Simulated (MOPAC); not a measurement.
# GeHF3 (SMILES [F][GeH]([F])[F]) at PM3

What is the adiabatic ionisation energy of GeHF3 at PM3? 

The results are computed with MOPAC 23.2.5.

## (1) Starting point

GeHF3: 5 atoms, total charge 0, spin state singlet. As SMILES, `[F][GeH]([F])[F]`. All atoms were displaced at random from a relaxed shape. The run starts from this shape.

Bond lengths: F1–Ge2 1.706 Å, Ge2–F3 1.692 Å, Ge2–F4 1.744 Å, Ge2–H5 1.509 Å. Angles: F1–Ge2–F3 106.4°, F1–Ge2–F4 106.1°, F3–Ge2–F4 106.7°, F1–Ge2–H5 111.6°, F3–Ge2–H5 113.6°, F4–Ge2–H5 112.0°.

## (2) A structure relaxation at PM3

calc.mop

```
CHARGE=0 PRECISE BONDS GNORM=0.01 DISP CYCLES=300 PM3 AUX(PRECISION=6) T=10M THREADS=1

[F][GeH]([F])[F]
F -0.234003 1 -0.719824 1 1.484305 1
Ge 0.103585 1 0.011243 1 -0.019533 1
F -0.660422 1 1.521300 1 0.002534 1
F -0.720093 1 -0.949012 1 -1.220630 1
H 1.588462 1 0.087877 1 -0.278716 1
```

Launch:

```sh
$ mopac calc.mop
```

calc.out:

```text
MOPAC v23.2.5
PM3 CALCULATION RESULTS
[...]
 *  GNORM      - EXIT WHEN GRADIENT NORM DROPS BELOW 0.010
[...]
           Empirical Formula: H F3 Ge  =     5 atoms
      MOLECULAR POINT GROUP   :   Cs
[...]
 CYCLE:     1 TIME:   0.000 TIME LEFT: 10.00M  GRAD.:    42.938 HEAT: -204.1682
[...]
 CYCLE:    16 TIME:   0.000 TIME LEFT: 10.00M  GRAD.:     0.009 HEAT: -204.9585
[...]
     SCF FIELD WAS ACHIEVED
[...]
                              SUM =       -204.95845 KCAL/MOL = FINAL HEAT OF FORMATION
          TOTAL ENERGY            =      -1427.12616 EV
          ELECTRONIC ENERGY       =      -2722.61643 EV
          CORE-CORE REPULSION     =       1295.49028 EV
          COSMO AREA              =         96.80 SQUARE ANGSTROMS
          COSMO VOLUME            =         82.70 CUBIC ANGSTROMS
          GRADIENT NORM           =          0.00894          =       0.00400 PER ATOM
          IONIZATION POTENTIAL    =         12.759034 EV
          HOMO LUMO ENERGIES (EV) =        -12.759 -0.046
          NO. OF FILLED LEVELS    =         13
          MOLECULAR WEIGHT        =        130.5931         POINT GROUP:  C3v
[...]
                             CARTESIAN COORDINATES
   1    F       -0.258248780    -0.722883386     1.478363832
   2   Ge        0.129130577     0.002565344    -0.028615611
   3    F       -0.682191202     1.515280961    -0.000992356
   4    F       -0.729499192    -0.926908549    -1.188856295
   5    H        1.612285490     0.104970657    -0.298480747
           Empirical Formula: H F3 Ge  =     5 atoms
      MOLECULAR POINT GROUP   :   C3v
[...]
              NET ATOMIC CHARGES AND DIPOLE CONTRIBUTIONS
  ATOM NO.   TYPE          CHARGE      No. of ELECS.   s-Pop       p-Pop
    1          F          -0.277563        7.2776     1.64140     5.63616
    2         Ge           0.876678        3.1233     0.83277     2.29055
    3          F          -0.277560        7.2776     1.64140     5.63616
    4          F          -0.277563        7.2776     1.64140     5.63616
    5          H          -0.043992        1.0440     1.04399
 DIPOLE           X         Y         Z       TOTAL
 POINT-CHG.     2.429     0.168    -0.442     2.475
 HYBRID        -0.081    -0.006     0.015     0.082
 SUM            2.348     0.162    -0.427     2.393
[...]
 * JOB ENDED NORMALLY *
[...]
```

Run time: 0.06 s. Hardware: 1 thread of Arm Neoverse V2, shared host.

Step by step:

| step | energy from the first frame kept (eV) | largest force (eV/Å) |
| --- | --- | --- |
| 0 | 0.0000 | 1.3732 |
| 1 | -0.0068 | 1.3200 |
| 2 | -0.0207 | 0.7854 |
| 3 | -0.0269 | 0.4959 |
| 4 | -0.0311 | 0.1545 |
| 5 | -0.0325 | 0.1214 |
| 6 | -0.0338 | 0.1103 |
| 7 | -0.0341 | 0.0276 |
| 8 | -0.0342 | 0.0214 |
| 9 | -0.0343 | 0.0173 |
| 10 | -0.0343 | 0.0060 |
| 11 | -0.0343 | 0.0029 |
| 12 | -0.0343 | 0.0035 |
| 13 | -0.0343 | 0.0016 |
| 14 | -0.0343 | 0.0005 |
| 15 | -0.0343 | 0.0002 |

After the run. Bond lengths: F1–Ge2 1.717 Å, Ge2–F3 1.717 Å, Ge2–F4 1.717 Å, Ge2–H5 1.511 Å. Angles: F1–Ge2–F3 104.6°, F1–Ge2–F4 104.6°, F3–Ge2–F4 104.6°, F1–Ge2–H5 114.0°, F3–Ge2–H5 114.0°, F4–Ge2–H5 114.0°.

## (3) The doublet cation: a geometry optimisation at PM3

mol.mop

```
PM3 CYCLES=300 CHARGE=1 DISP DOUBLET GNORM=0.05 UHF THREADS=1 AUX(PRECISION=6)
F3GeH, PM3

F     -0.258249 1    -0.722883 1     1.478364 1
Ge     0.129131 1     0.002565 1    -0.028616 1
F     -0.682191 1     1.515281 1    -0.000992 1
F     -0.729499 1    -0.926909 1    -1.188856 1
H      1.612285 1     0.104971 1    -0.298481 1
```

Launch:

```sh
$ mopac mol.mop
```

mol.out:

```text
MOPAC v23.2.5
PM3 CALCULATION RESULTS
[...]
 *  GNORM      - EXIT WHEN GRADIENT NORM DROPS BELOW 0.050
[...]
           Empirical Formula: H F3 Ge  =     5 atoms
      MOLECULAR POINT GROUP   :   C3v
[...]
 CYCLE:     1 TIME:   0.000 TIME LEFT:  2.00D  GRAD.:   149.221 HEAT:  81.03490
[...]
 CYCLE:    21 TIME:   0.000 TIME LEFT:  2.00D  GRAD.:     0.025 HEAT:  63.51296
[...]
     SCF FIELD WAS ACHIEVED
[...]
                              SUM =         63.51296 KCAL/MOL = FINAL HEAT OF FORMATION
          TOTAL ENERGY            =      -1415.48413 EV
          ELECTRONIC ENERGY       =      -2694.27942 EV
          CORE-CORE REPULSION     =       1278.79528 EV
          COSMO AREA              =         95.91 SQUARE ANGSTROMS
          COSMO VOLUME            =         81.82 CUBIC ANGSTROMS
          GRADIENT NORM           =          0.02486          =       0.01112 PER ATOM
          IONIZATION POTENTIAL    =         19.663275 EV
          ALPHA SOMO LUMO (EV)    =        -19.663 -8.282
          BETA  SOMO LUMO (EV)    =        -21.269-10.309
          NO. OF ALPHA ELECTRONS  =         13
          NO. OF BETA  ELECTRONS  =         12
          MOLECULAR WEIGHT        =        130.5931         POINT GROUP:  C3v
[...]
                             CARTESIAN COORDINATES
   1    F       -0.066450378    -0.742890958     1.512716798
   2   Ge       -0.141837729    -0.016192262     0.020670017
   3    F       -0.512658021     1.602138230    -0.037606402
   4    F       -0.561884539    -0.957024650    -1.282465196
   5    H        1.615394601     0.104672203    -0.300515161
           Empirical Formula: H F3 Ge  =     5 atoms
      MOLECULAR POINT GROUP   :   C3v
[...]
              NET ATOMIC CHARGES AND DIPOLE CONTRIBUTIONS
  ATOM NO.   TYPE          CHARGE      No. of ELECS.   s-Pop       p-Pop
    1          F          -0.151131        7.1511     1.62902     5.52211
    2         Ge           1.320679        2.6793     0.79657     1.88275
    3          F          -0.151138        7.1511     1.62898     5.52216
    4          F          -0.151113        7.1511     1.62899     5.52212
    5          H           0.132702        0.8673     0.86730
 DIPOLE           X         Y         Z       TOTAL
 POINT-CHG.     2.074     0.143    -0.379     2.113
 HYBRID         0.380     0.026    -0.069     0.387
 SUM            2.454     0.169    -0.448     2.500
[...]
                    (S**2)  =    0.755760
[...]
 * JOB ENDED NORMALLY *
[...]
```

It took 0.08 s on 1 thread of Arm Neoverse V2, shared host.

Step by step:

| step | energy from the first frame kept (eV) | largest force (eV/Å) |
| --- | --- | --- |
| 0 | 0.0000 | 5.4928 |
| 1 | -0.3506 | 2.4365 |
| 2 | -0.5388 | 2.6173 |
| 3 | -0.5801 | 2.7719 |
| 4 | -0.6708 | 1.6525 |
| 5 | -0.7026 | 0.3867 |
| 6 | -0.7138 | 0.3968 |
| 7 | -0.7312 | 0.3642 |
| 8 | -0.7492 | 0.2673 |
| 9 | -0.7564 | 0.0799 |
| 10 | -0.7591 | 0.0560 |
| 11 | -0.7594 | 0.0305 |
| 12 | -0.7595 | 0.0492 |
| 13 | -0.7597 | 0.0180 |
| 14 | -0.7597 | 0.0120 |
| 15 | -0.7597 | 0.0222 |
| 16 | -0.7598 | 0.0146 |
| 17 | -0.7598 | 0.0121 |
| 18 | -0.7598 | 0.0068 |
| 19 | -0.7598 | 0.0053 |
| 20 | -0.7598 | 0.0007 |

After the run. Bond lengths: F1–Ge2 1.661 Å, Ge2–F3 1.661 Å, Ge2–F4 1.661 Å, Ge2–H5 1.790 Å. Angles: F1–Ge2–F3 117.9°, F1–Ge2–F4 117.9°, F3–Ge2–F4 117.9°, F1–Ge2–H5 98.4°, F3–Ge2–H5 98.5°, F4–Ge2–H5 98.4°.

## (4) Outcome

Level: PM3.

```
                                                               quantity            value
                                    run 1, PM3: total energy at the end     -52.44592 Eh
                                              run 1, PM3: dipole moment           2.39 D
                                                run 1, PM3: HOMO energy        -12.76 eV
                                                run 1, PM3: LUMO energy         -0.05 eV
                                              run 1, PM3: HOMO–LUMO gap         12.71 eV
                                          run 1, PM3: heat of formation  -205.0 kcal/mol
                                doublet cation: total energy at the end     -52.01808 Eh
                             doublet cation: HOMO energy (over α and β)        -19.66 eV
                                      doublet cation: heat of formation    63.5 kcal/mol
                                                   doublet cation: ⟨S²⟩            0.756
adiabatic ionisation energy (to the doublet cation, no zero-point term)        11.642 eV
```

What this shows: The adiabatic ionisation energy (to the doublet cation, no zero-point term) is 11.64 eV (1123 kJ/mol). The optimisation (run 1, PM3) took 15 steps and changed the energy by -0.034 eV. The optimisation (doublet cation) took 20 steps and changed the energy by -0.760 eV.
